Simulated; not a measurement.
# PtI3: a trial structure relaxed, part 3 of 3

Aim: relax PtI3 from this start, AlF3 type (R-3c, No. 167), and see where it ends.

DFT PBE, scalar-relativistic, plane waves, PAW. Earlier steps stand in the parts before.

### Step 4. The relaxation

input.yaml reads:

```yaml
crystal:
  lattice:
    - [3.4319876872, 1.9814590151, 6.425935354]
    - [-3.4319876872, 1.9814590151, 6.425935354]
    - [0.0, -3.9629180301, 6.425935354]
  atoms:
    - { symbol: Pt, position: [0.0, 0.0, 0.0] }
    - { symbol: Pt, position: [0.5, 0.5, 0.5] }
    - { symbol: I, position: [0.5901892162, 0.9098107838, 0.25] }
    - { symbol: I, position: [0.25, 0.5901892162, 0.9098107838] }
    - { symbol: I, position: [0.9098107838, 0.25, 0.5901892162] }
    - { symbol: I, position: [0.4098107838, 0.0901892162, 0.75] }
    - { symbol: I, position: [0.75, 0.4098107838, 0.0901892162] }
    - { symbol: I, position: [0.0901892162, 0.75, 0.4098107838] }
basis:
  ecutwfc: 420
kpoints:
  mp_grid: { grid: [6, 6, 6] }
hamiltonian:
  xc: pbe
scf:
  occupations: { method: gaussian, width: 0.1 }
output:
  forces: true
  stress: true
  eigenvalues: true
relax:
  adjacent_minimum: "off"
  f_tol: 0.01
  max_steps: 80
  cell: { stress_tol: 0.05 }
```

Started as:

```
$ dft run input.yaml --threads 1 --pin off --max-ram 2560MiB --backend cpu --events-out ev --progress --plain --runs-dir out
```

Standard output:

```text
Warning: RAYON_NUM_THREADS=1 ignored (pool sized by the plan → 1); use --threads N
Engine: dft, x86_64-unknown-linux-gnu
Pseudopotentials: kind: paw
Pseudopotential: Pt, paw, valence charge 18, recommended cutoff 420 eV (normal), Pt.paw
Pseudopotential: I, paw, valence charge 17, recommended cutoff 420 eV (normal), I.paw
Functional definition: PBE
  parameter kappa = 0.804
  parameter beta = 0.06672455060314922
  exchange = pbe_x(kappa = kappa, mu = beta*pi^2/3)
  correlation = pbe_c(beta = beta)
Crystal: 8 atoms, lattice volume = 262.191 Å³
Basis set: ecut = 420 eV, 5151 PW (Γ), exchange–correlation on 108×108×108 points (8 copies of the dense FFT grid, shifted against one another)
Bands: 83, of which v1, the nominal top of the filled ones, is band 69 counted from 1 (68 counted from 0)
Symmetry: 12 space group operations
Space group: R-3c (ITA 167), of the structure as read, at distance tolerance 6.4e-5 Å
k-points: 32 of 216
Non-local potential: Pt, projectors of the file, l = 0: 3, l = 1: 2, l = 2: 2, l = 3: 1
Non-local potential: I, projectors of the file, l = 0: 2, l = 1: 2, l = 2: 2, l = 3: 2
PAW form: soft (Blöchl's): semilocal exchange-correlation on the pseudo side does not see the compensation charge
PAW one-centre angular grid: Pt, 590 points (default); XC on 64 Gauss nodes
PAW one-centre angular grid: I, 590 points (default); XC on 64 Gauss nodes
Initial density: superposition of atomic densities (neutral atoms: chi_scale 0, normalization atom), corrected by the library's trained network
Initial wavefunctions: pseudopotential atomic-orbital guess
Functional: x = pbe(κ = 0.804, μ = 0.2195149727645171), c = pbe(β = 0.06672455060314922)
SCF iter   1: F=—  HF=-70123.718509 eV  |F-HF|=—  |Δ(HF+E_count)|=         —  Δρ=2.97e-3  dr2=2.50e-2  ethr=1.77e-3  ⟨swp⟩=7.0  Hψ=10631  notcnv=0  defer=111
preconditioner: auto → LDOS  [metal: Δε(μ)=0.022 eV  Ē_g=9.610 eV  σ=0.100 eV  W_gap=0.12  n_scr=58 (ndim 8)  ℏωp=18.1 eV  f_vac=0.054  D(μ)=6.46/eV (n_scr^D=46)  β→1.0]
SCF iter   2: F=—  HF=-70123.720107 eV  |F-HF|=—  |Δ(HF+E_count)|=   1.60e-3  Δρ=1.35e-3  dr2=4.44e-3  ethr=1.81e-5  ⟨swp⟩=3.0  Hψ=5402  notcnv=0  defer=116
SCF iter   3: F=—  HF=-70123.719095 eV  |F-HF|=—  |Δ(HF+E_count)|=   1.01e-3  Δρ=5.63e-4  dr2=1.01e-3  ethr=3.22e-6  ⟨swp⟩=2.0  Hψ=4362  notcnv=0  defer=116
SCF iter   4: F=—  HF=-70123.718886 eV  |F-HF|=—  |Δ(HF+E_count)|=   2.09e-4  Δρ=1.67e-4  dr2=1.43e-4  ethr=7.31e-7  ⟨swp⟩=2.0  Hψ=4355  notcnv=0  defer=116
SCF iter   5: F=—  HF=-70123.718870 eV  |F-HF|=—  |Δ(HF+E_count)|=   1.64e-5  Δρ=7.18e-5  dr2=2.58e-5  ethr=1.04e-7  ⟨swp⟩=1.0  Hψ=2401  notcnv=0  defer=116
SCF iter   6: F=—  HF=-70123.718740 eV  |F-HF|=—  |Δ(HF+E_count)|=   1.29e-4  Δρ=1.41e-5  dr2=4.65e-7  ethr=1.87e-8  ⟨swp⟩=2.0  Hψ=3133  notcnv=0  defer=116
SCF iter   7: F=-70123.718740 eV  HF=-70123.718740 eV  |F-HF|=3.93e-9  |Δ(HF+E_count)|=   6.36e-8  Δρ=2.93e-6  dr2=1.99e-8  ethr=7.25e-11  ⟨swp⟩=14.9  Hψ=14450  notcnv=0
SCF 1 converged in 7 iterations: F = -70123.718740 eV  dr2 = 1.99e-8
relax step   1: F+E_penalty+E_count = -70123.71874040 eV  Δ(F+E_penalty+E_count) = +0.000e0 eV  max|allowed force component| = 5.252e-2 eV/Å  Δτ_max = 0.0000 Å  P = -0.011 GPa  Ω = 262.191 Å³  (7 SCF iters, dr2 threshold 1.00e-7 eV, accepted)
Crystal: 8 atoms, lattice volume = 266.587 Å³
Basis set: ecut = 420 eV, 5229 PW (Γ), exchange–correlation on 108×108×108 points (8 copies of the dense FFT grid, shifted against one another)
Initial density: handed on by an earlier stage of this run
Initial wavefunctions: those handed on with the density
iter 1 solved again at ethr=9.75e-6 eV; its pass at ethr=3.10e-3 eV (dr2=1.35e-2 eV) is discarded
SCF iter   1: F=—  HF=-70123.729966 eV  |F-HF|=—  |Δ(HF+E_count)|=         —  Δρ=2.57e-3  dr2=1.34e-2  ethr=9.75e-6  ⟨swp⟩=2.0  Hψ=13785  notcnv=0
preconditioner: auto → LDOS  [metal: Δε(μ)=0.023 eV  Ē_g=9.623 eV  σ=0.100 eV  W_gap=0.13  n_scr=58 (ndim 8)  ℏωp=17.9 eV  f_vac=0.071  D(μ)=6.80/eV (n_scr^D=52)  β→1.0]
SCF iter   2: F=—  HF=-70123.728666 eV  |F-HF|=—  |Δ(HF+E_count)|=   1.30e-3  Δρ=1.27e-3  dr2=4.41e-3  ethr=9.73e-6  ⟨swp⟩=2.0  Hψ=4615  notcnv=0
SCF iter   3: F=—  HF=-70123.727537 eV  |F-HF|=—  |Δ(HF+E_count)|=   1.13e-3  Δρ=4.93e-4  dr2=9.10e-4  ethr=3.20e-6  ⟨swp⟩=2.0  Hψ=4615  notcnv=0
SCF iter   4: F=—  HF=-70123.727364 eV  |F-HF|=—  |Δ(HF+E_count)|=   1.73e-4  Δρ=1.79e-4  dr2=1.47e-4  ethr=6.59e-7  ⟨swp⟩=2.4  Hψ=4653  notcnv=0
SCF iter   5: F=—  HF=-70123.727218 eV  |F-HF|=—  |Δ(HF+E_count)|=   1.46e-4  Δρ=6.71e-5  dr2=2.02e-5  ethr=1.06e-7  ⟨swp⟩=1.1  Hψ=2658  notcnv=0
SCF iter   6: F=—  HF=-70123.727216 eV  |F-HF|=—  |Δ(HF+E_count)|=   1.98e-6  Δρ=9.92e-6  dr2=1.92e-7  ethr=1.46e-8  ⟨swp⟩=2.0  Hψ=3315  notcnv=0
SCF iter   7: F=-70123.727216 eV  HF=-70123.727216 eV  |F-HF|=2.39e-9  |Δ(HF+E_count)|=   1.41e-7  Δρ=2.85e-6  dr2=2.41e-8  ethr=1.25e-10  ⟨swp⟩=8.3  Hψ=11743  notcnv=0
SCF 2 converged in 7 iterations: F = -70123.727216 eV  dr2 = 2.41e-8
relax step   2: F+E_penalty+E_count = -70123.72721585 eV  Δ(F+E_penalty+E_count) = -8.475e-3 eV  max|allowed force component| = 2.071e-2 eV/Å  Δτ_max = 0.0547 Å  P = +0.063 GPa  Ω = 266.587 Å³  energy of the carried Pulay correction = -6.878e-4 eV  (7 SCF iters, dr2 threshold 1.72e-7 eV, accepted)
Crystal: 8 atoms, lattice volume = 267.526 Å³
Basis set: ecut = 420 eV, 5241 PW (Γ), exchange–correlation on 108×108×108 points (8 copies of the dense FFT grid, shifted against one another)
iter 1 solved again at ethr=3.64e-7 eV; its pass at ethr=3.10e-3 eV (dr2=5.03e-4 eV) is discarded
SCF iter   1: F=—  HF=-70123.731762 eV  |F-HF|=—  |Δ(HF+E_count)|=         —  Δρ=6.02e-4  dr2=4.17e-4  ethr=3.64e-7  ⟨swp⟩=2.5  Hψ=13463  notcnv=0
preconditioner: auto → LDOS  [metal: Δε(μ)=0.003 eV  Ē_g=9.608 eV  σ=0.100 eV  W_gap=0.02  n_scr=58 (ndim 8)  ℏωp=17.9 eV  f_vac=0.073  D(μ)=6.90/eV (n_scr^D=52)  β→1.0]
SCF iter   2: F=—  HF=-70123.731808 eV  |F-HF|=—  |Δ(HF+E_count)|=   4.64e-5  Δρ=1.82e-4  dr2=7.75e-5  ethr=3.02e-7  ⟨swp⟩=2.0  Hψ=4613  notcnv=0
SCF iter   3: F=—  HF=-70123.731668 eV  |F-HF|=—  |Δ(HF+E_count)|=   1.40e-4  Δρ=8.56e-5  dr2=2.23e-5  ethr=5.62e-8  ⟨swp⟩=2.0  Hψ=4616  notcnv=0
SCF iter   4: F=—  HF=-70123.731662 eV  |F-HF|=—  |Δ(HF+E_count)|=   5.71e-6  Δρ=2.59e-5  dr2=2.37e-6  ethr=1.61e-8  ⟨swp⟩=2.0  Hψ=4604  notcnv=0
SCF iter   5: F=—  HF=-70123.731662 eV  |F-HF|=—  |Δ(HF+E_count)|=   2.51e-7  Δρ=1.19e-5  dr2=5.92e-7  ethr=1.72e-9  ⟨swp⟩=2.2  Hψ=3614  notcnv=0
SCF iter   6: F=-70123.731662 eV  HF=-70123.731662 eV  |F-HF|=2.00e-8  |Δ(HF+E_count)|=   8.82e-8  Δρ=2.71e-6  dr2=2.79e-8  ethr=9.75e-11  ⟨swp⟩=7.2  Hψ=13235  notcnv=0
SCF 3 converged in 6 iterations: F = -70123.731662 eV  dr2 = 2.79e-8
relax step   3: F+E_penalty+E_count = -70123.73166162 eV  Δ(F+E_penalty+E_count) = -4.446e-3 eV  max|allowed force component| = 8.641e-3 eV/Å  Δτ_max = 0.0074 Å  P = +0.027 GPa  Ω = 267.526 Å³  energy of the carried Pulay correction = -8.334e-4 eV  (6 SCF iters, dr2 threshold 1.35e-7 eV, accepted)
Crystal: 8 atoms, lattice volume = 268.678 Å³
Basis set: ecut = 420 eV, 5277 PW (Γ), exchange–correlation on 108×108×108 points (8 copies of the dense FFT grid, shifted against one another)
iter 1 solved again at ethr=5.79e-7 eV; its pass at ethr=3.10e-3 eV (dr2=7.98e-4 eV) is discarded
SCF iter   1: F=—  HF=-70123.733446 eV  |F-HF|=—  |Δ(HF+E_count)|=         —  Δρ=7.45e-4  dr2=6.67e-4  ethr=5.79e-7  ⟨swp⟩=2.6  Hψ=13516  notcnv=0
preconditioner: auto → LDOS  [metal: Δε(μ)=0.014 eV  Ē_g=9.592 eV  σ=0.100 eV  W_gap=0.08  n_scr=58 (ndim 8)  ℏωp=17.8 eV  f_vac=0.078  D(μ)=6.97/eV (n_scr^D=52)  β→1.0]
SCF iter   2: F=—  HF=-70123.733503 eV  |F-HF|=—  |Δ(HF+E_count)|=   5.70e-5  Δρ=2.53e-4  dr2=1.51e-4  ethr=4.84e-7  ⟨swp⟩=2.0  Hψ=4615  notcnv=0
SCF iter   3: F=—  HF=-70123.733467 eV  |F-HF|=—  |Δ(HF+E_count)|=   3.60e-5  Δρ=1.08e-4  dr2=3.52e-5  ethr=1.09e-7  ⟨swp⟩=2.0  Hψ=4616  notcnv=0
SCF iter   4: F=—  HF=-70123.733328 eV  |F-HF|=—  |Δ(HF+E_count)|=   1.38e-4  Δρ=2.93e-5  dr2=3.24e-6  ethr=2.55e-8  ⟨swp⟩=2.0  Hψ=4610  notcnv=0
SCF iter   5: F=—  HF=-70123.733328 eV  |F-HF|=—  |Δ(HF+E_count)|=   2.49e-7  Δρ=1.32e-5  dr2=7.37e-7  ethr=2.35e-9  ⟨swp⟩=2.7  Hψ=3649  notcnv=0
SCF iter   6: F=—  HF=-70123.733328 eV  |F-HF|=—  |Δ(HF+E_count)|=   1.00e-7  Δρ=3.19e-6  dr2=3.89e-8  ethr=5.34e-10  ⟨swp⟩=2.4  Hψ=3396  notcnv=0
SCF iter   7: F=-70123.733328 eV  HF=-70123.733328 eV  |F-HF|=2.47e-10  |Δ(HF+E_count)|=   1.53e-9  Δρ=6.76e-7  dr2=1.38e-9  ethr=2.74e-11  ⟨swp⟩=7.6  Hψ=10955  notcnv=0
SCF 4 converged in 7 iterations: F = -70123.733328 eV  dr2 = 1.38e-9
relax step   4: F+E_penalty+E_count = -70123.73332802 eV  Δ(F+E_penalty+E_count) = -1.666e-3 eV  max|allowed force component| = 2.704e-5 eV/Å  Δτ_max = 0.0107 Å  P = +0.006 GPa  Ω = 268.678 Å³  energy of the carried Pulay correction = -1.011e-3 eV  (7 SCF iters, dr2 threshold 3.78e-8 eV, accepted)
Initial wavefunctions: pseudopotential atomic-orbital guess (no wavefunctions were taken with the density)
iter 1 solved again at ethr=4.20e-7 eV; its pass at ethr=3.10e-3 eV (dr2=5.79e-4 eV) is discarded
SCF iter   1: F=—  HF=-70123.705307 eV  |F-HF|=—  |Δ(HF+E_count)|=         —  Δρ=6.69e-4  dr2=3.54e-5  ethr=4.20e-7  ⟨swp⟩=3.7  Hψ=17546  notcnv=0
preconditioner: auto → LDOS  [metal: Δε(μ)=0.014 eV  Ē_g=9.596 eV  σ=0.100 eV  W_gap=0.08  n_scr=58 (ndim 8)  ℏωp=17.8 eV  f_vac=0.077  D(μ)=6.98/eV (n_scr^D=52)  β→1.0]
SCF iter   2: F=—  HF=-70123.734367 eV  |F-HF|=—  |Δ(HF+E_count)|=   2.91e-2  Δρ=3.27e-5  dr2=6.66e-6  ethr=2.57e-8  ⟨swp⟩=3.0  Hψ=4118  notcnv=0
SCF iter   3: F=—  HF=-70123.734235 eV  |F-HF|=—  |Δ(HF+E_count)|=   1.32e-4  Δρ=1.54e-5  dr2=8.77e-7  ethr=4.83e-9  ⟨swp⟩=2.0  Hψ=3656  notcnv=0
SCF iter   4: F=—  HF=-70123.734240 eV  |F-HF|=—  |Δ(HF+E_count)|=   5.38e-6  Δρ=7.51e-6  dr2=1.69e-7  ethr=6.35e-10  ⟨swp⟩=2.0  Hψ=4629  notcnv=0
SCF iter   5: F=—  HF=-70123.734240 eV  |F-HF|=—  |Δ(HF+E_count)|=   7.97e-9  Δρ=1.90e-6  dr2=1.02e-8  ethr=1.23e-10  ⟨swp⟩=2.0  Hψ=4615  notcnv=0
SCF iter   6: F=—  HF=-70123.734240 eV  |F-HF|=—  |Δ(HF+E_count)|=   1.64e-9  Δρ=6.43e-7  dr2=8.01e-10  ethr=7.40e-12  ⟨swp⟩=2.0  Hψ=4622  notcnv=0
SCF iter   7: F=-70123.734240 eV  HF=-70123.734240 eV  |F-HF|=4.37e-11  |Δ(HF+E_count)|=  7.42e-10  Δρ=1.23e-7  dr2=4.56e-11  ethr=1.00e-12  ⟨swp⟩=5.9  Hψ=12703  notcnv=0
SCF 5 converged in 7 iterations: F = -70123.734240 eV  dr2 = 4.56e-11
relax step   5: F+E_penalty+E_count = -70123.73424034 eV  Δ(F+E_penalty+E_count) = -9.123e-4 eV  max|allowed force component| = 2.758e-5 eV/Å  Δτ_max = 0.0000 Å  P = +0.003 GPa  Ω = 268.678 Å³  stress off target by 6.93e-3 GPa  SCF on the basis re-selected at this cell (its energy is not comparable with the rows above)  (7 SCF iters)
basis re-selected at this cell: Δ(F+E_penalty+E_count) = -9.123e-4 eV, ΔP = -0.003 GPa vs the last step (what re-selecting the basis moved, of the pressure what is left beyond the Pulay correction that the steps carried, after the strain that the cell walked since its last selection, with what the two solves' SCF thresholds leave and, on support functions, any second-order correction that the steps lacked; it is no measure of the basis error at this ecutwfc). This SCF's stress stands 6.93e-3 GPa from its target on what of the cell is left free (relax.cell.stress_tol is 5.00e-2 GPa) and its largest allowed force component is 2.76e-5 eV/Å (relax.f_tol is 1.00e-2 eV/Å): within both
SCF converged after 7 iterations
Free energy (F): -70123.734240 eV
Harris-Foulkes:  -70123.734240 eV  (|F-HF|=4.37e-11)
Internal energy: -70123.699351 eV  (E = F + TS)
E sigma→0 (E₀):  -70123.716796 eV
Entropy (-TS):   -0.034889 eV (-4.361 meV/atom)
Fermi energy:    8.013072 eV
--- Per-component energies (eV) ---
  E_band       = -2910.828904
  E_kinetic    = 2404.955979
  E_local      = -17377.986359  (includes V_loc(G=0)·N_el)
  E_nonlocal   = -146.896382
  E_hartree    = 8324.337311
  E_xc         = -1288.190446
  E_vxc        = -1372.062646  (∫ρ·V_xc dr)
  E_paw        = -47800.883271  (= ΣΔE_a)
  E_vpaw       = -3067.514867  (= ΣTr[D̂ρ^β])
  E_aug_tail   = 0.000344  (compensation charges beyond the density's cutoff)
  E_ewald      = -14239.036526
  E_smearing   = -0.034889  (= −TS)
  E_closure    = 0.000000  (closes the sum)
  Σ components = -70123.734240   (vs F -70123.734240, Δ=0.00e0)
--- Forces (eV/Å), atoms counted from 1 ---
  atom   1  Pt     0.00000000    -0.00000000     0.00000000
  atom   2  Pt     0.00000000     0.00000000    -0.00000000
  atom   3  I     -0.00002758     0.00000000    -0.00000000
  atom   4  I      0.00001379    -0.00002389     0.00000000
  atom   5  I      0.00001379     0.00002389    -0.00000000
  atom   6  I      0.00002758     0.00000000    -0.00000000
  atom   7  I     -0.00001379     0.00002389    -0.00000000
  atom   8  I     -0.00001379    -0.00002389     0.00000000
  max |Σ_I F_I| component: 1.45e-18 eV/Å
--- Stress (GPa, compression-positive) ---
        0.006934       0.000000      -0.000000
       -0.000000       0.006934      -0.000000
       -0.000000      -0.000000      -0.005052
  P = ⅓ Tr σ = 0.0029 GPa (0.029 kbar)
--- Band table (eV; the first three rows and the last of 32) ---
  k-point 0: bands = ["-90.3385", "-90.3384", "-44.5883", "-44.5883", "-44.5879", "-44.5879", "-44.5507", "-44.5504", "-37.1461", "-37.1461", "-37.1460", "-37.1448", "-37.1448", "-37.1446", "-37.1160", "-37.1160", "-37.1153", "-37.1152", "-37.1148", "-37.1148", "-37.0158", "-37.0151", "-37.0151", "-37.0150", "-37.0144", "-37.0144", "-36.8654", "-36.8654", "-36.8652", "-36.8649", "-36.8648", "-36.8648", "-36.8535", "-36.8535", "-36.8532", "-36.8528", "-36.8526", "-36.8526", "-5.5078", "-4.3836", "-4.3836", "-4.3712", "-4.3242", "-4.3242", "1.5837", "2.9768", "2.9768", "3.5447", "3.5447", "3.5987", "3.8456", "3.8456", "4.5298", "4.7818", "5.1040", "5.1040", "5.1458", "5.2591", "5.2591", "5.3707", "6.5416", "6.6041", "6.6041", "6.7601", "6.7601", "7.3775", "7.3775", "7.6052", "7.9313", "7.9313", "9.7131", "9.7131", "10.1706", "12.6937", "13.4015", "13.4015", "13.4973", "14.1407", "14.4511", "15.3119", "15.3119", "15.5281", "15.8783"]
  k-point 1: bands = ["-90.3385", "-90.3384", "-44.5883", "-44.5883", "-44.5879", "-44.5879", "-44.5507", "-44.5504", "-37.1460", "-37.1460", "-37.1459", "-37.1449", "-37.1449", "-37.1447", "-37.1159", "-37.1159", "-37.1153", "-37.1152", "-37.1149", "-37.1149", "-37.0158", "-37.0151", "-37.0150", "-37.0149", "-37.0145", "-37.0145", "-36.8654", "-36.8654", "-36.8652", "-36.8649", "-36.8648", "-36.8648", "-36.8535", "-36.8534", "-36.8532", "-36.8528", "-36.8526", "-36.8526", "-5.4408", "-4.4476", "-4.3953", "-4.3702", "-4.3596", "-4.3222", "1.7117", "3.0327", "3.0393", "3.5011", "3.5431", "3.5734", "3.6319", "3.9105", "4.2462", "4.8988", "4.9033", "5.0415", "5.3968", "5.5027", "5.5082", "5.5900", "6.4482", "6.4803", "6.5831", "6.7025", "6.8068", "7.1543", "7.3615", "7.5359", "7.8759", "8.0385", "9.5002", "9.5012", "10.4023", "12.8653", "13.2265", "13.3928", "13.8861", "14.1786", "14.6478", "14.8698", "15.3357", "15.4209", "15.7556"]
  k-point 2: bands = ["-90.3384", "-90.3384", "-44.5882", "-44.5882", "-44.5880", "-44.5880", "-44.5506", "-44.5505", "-37.1458", "-37.1457", "-37.1457", "-37.1452", "-37.1451", "-37.1450", "-37.1158", "-37.1157", "-37.1155", "-37.1152", "-37.1150", "-37.1150", "-37.0156", "-37.0152", "-37.0149", "-37.0149", "-37.0146", "-37.0146", "-36.8654", "-36.8654", "-36.8651", "-36.8650", "-36.8648", "-36.8648", "-36.8534", "-36.8533", "-36.8532", "-36.8529", "-36.8527", "-36.8527", "-5.2510", "-4.6761", "-4.4126", "-4.3969", "-4.3545", "-4.3262", "2.0627", "3.0229", "3.1765", "3.1865", "3.4812", "3.6784", "3.7027", "3.9624", "4.0684", "4.6534", "4.6832", "4.7474", "5.7595", "5.8192", "5.9447", "6.1661", "6.1849", "6.3800", "6.4567", "6.6540", "6.7100", "7.0751", "7.3737", "7.4535", "7.9419", "8.2659", "8.9411", "9.0915", "10.6780", "11.8885", "13.6931", "14.0188", "14.2324", "14.4181", "14.5009", "14.7798", "14.9997", "15.0917", "15.7530"]
  k-point 31: bands = ["-90.3384", "-90.3384", "-44.5881", "-44.5881", "-44.5881", "-44.5881", "-44.5506", "-44.5506", "-37.1454", "-37.1454", "-37.1454", "-37.1454", "-37.1454", "-37.1454", "-37.1154", "-37.1154", "-37.1154", "-37.1154", "-37.1152", "-37.1152", "-37.0154", "-37.0154", "-37.0148", "-37.0148", "-37.0148", "-37.0148", "-36.8651", "-36.8651", "-36.8651", "-36.8651", "-36.8651", "-36.8651", "-36.8530", "-36.8530", "-36.8530", "-36.8530", "-36.8530", "-36.8530", "-5.0144", "-5.0144", "-4.3568", "-4.3568", "-4.3568", "-4.3568", "2.8315", "2.8315", "3.2910", "3.2910", "3.2910", "3.2910", "4.2652", "4.2652", "4.2652", "4.2652", "4.3142", "4.3142", "5.7035", "5.7035", "6.0816", "6.0816", "6.0816", "6.0816", "6.5885", "6.5885", "7.1168", "7.1168", "7.1168", "7.1168", "8.4446", "8.4446", "8.4446", "8.4446", "11.2117", "11.2117", "13.8866", "13.8866", "15.4110", "15.4110", "15.4719", "15.4719", "15.4719", "15.4719", "15.9337"]
--- Relaxed structure (4 steps of the walk, 4 accepted, 1 SCFs on fresh bases) ---
  F+E_penalty+E_count = -70123.73424034 eV   max|allowed force component| = 2.758e-5 eV/Å   (the final SCF, on the basis selected at the relaxed cell)
  cell:  # Å, volume = 268.6779 Å³
    - [3.5046322417989137, 2.023400368229623, 6.3147547118758425]
    - [-3.5046322417989137, 2.023400368229623, 6.3147547118758425]
    - [1.1400192938511148e-34, -4.046800736410112, 6.314754711891586]
  atoms:
    - { symbol: Pt, position: [-2.6136893281967187e-20, -1.0341350417296473e-20, 3.6478243699851344e-20] }
    - { symbol: Pt, position: [0.49999999999999994, 0.49999999999999994, 0.4999999999999999] }
    - { symbol: I, position: [0.6007922999525452, 0.8992077000474548, 0.25000000000000006] }
    - { symbol: I, position: [0.25, 0.6007922999525452, 0.8992077000474545] }
    - { symbol: I, position: [0.8992077000474548, 0.2500000000000001, 0.6007922999525451] }
    - { symbol: I, position: [0.39920770004745476, 0.1007922999525453, 0.75] }
    - { symbol: I, position: [0.75, 0.39920770004745465, 0.10079229995254524] }
    - { symbol: I, position: [0.10079229995254535, 0.7499999999999999, 0.3992077000474547] }
```

It took 3.5 min on 1 thread of Intel Xeon Platinum 8375C at 2.90GHz (Ice Lake), shared host; peak memory 0.91 GiB.

Relaxation path:

```csv
step,energy from step 1 (eV/cell),largest force component (eV/Å),pressure (GPa),volume (Å³)
1,0.0000,0.0525,-0.01,262.19
2,-0.0085,0.0207,0.06,266.59
3,-0.0129,0.0086,0.03,267.53
4,-0.0146,0.0000,0.01,268.68
5,-0.0155,0.0000,0.00,268.68
```

Step 1 is the start. Step 5 repeats the geometry before it on a plane-wave basis chosen anew for that cell, so its energy need not be comparable with the rows above.

Lengths and angles in the start's conventional setting:

|  | before | after | change |
| --- | --- | --- | --- |
| a (Å) | 6.864 | 7.009 | +2.1 % |
| b (Å) | 6.864 | 7.009 | +2.1 % |
| c (Å) | 19.278 | 18.944 | -1.7 % |
| volume (Å³/atom) | 32.77 | 33.58 | +2.5 % |
| shortest distance (Å) | 2.777 | 2.771 | -0.2 % |
| space group (0.01 Å) | R-3c | R-3c | same |

The run keeps the 12 symmetry operations of the start, so it could not have lowered the symmetry.

### Step 5. Results

The summary covers parts 1 to 3. Changes of volume or cell count from the first structure of part 1.

Formation energies count from the elements, computed with the same settings in runs not shown here.

| quantity | value |
| --- | --- |
| cell (conventional) | a = 7.009 Å, b = 7.009 Å, c = 18.944 Å, α = 90.00°, β = 90.00°, γ = 120.00° |
| space group | R-3c (No. 167) |
| volume | 33.58 Å³/atom |
| gap on the mesh | none (metal) |
| formation energy from the elements | -0.029 eV/atom |

**Reading.** The space group stayed R-3c, and from the first guess the volume went from 36.75 to 33.58 Å³/atom. With -0.03 eV/atom it lies under the elements, which doesn't yet make it stable against other compounds of them. The runs treat I, Pt without spin-orbit coupling.
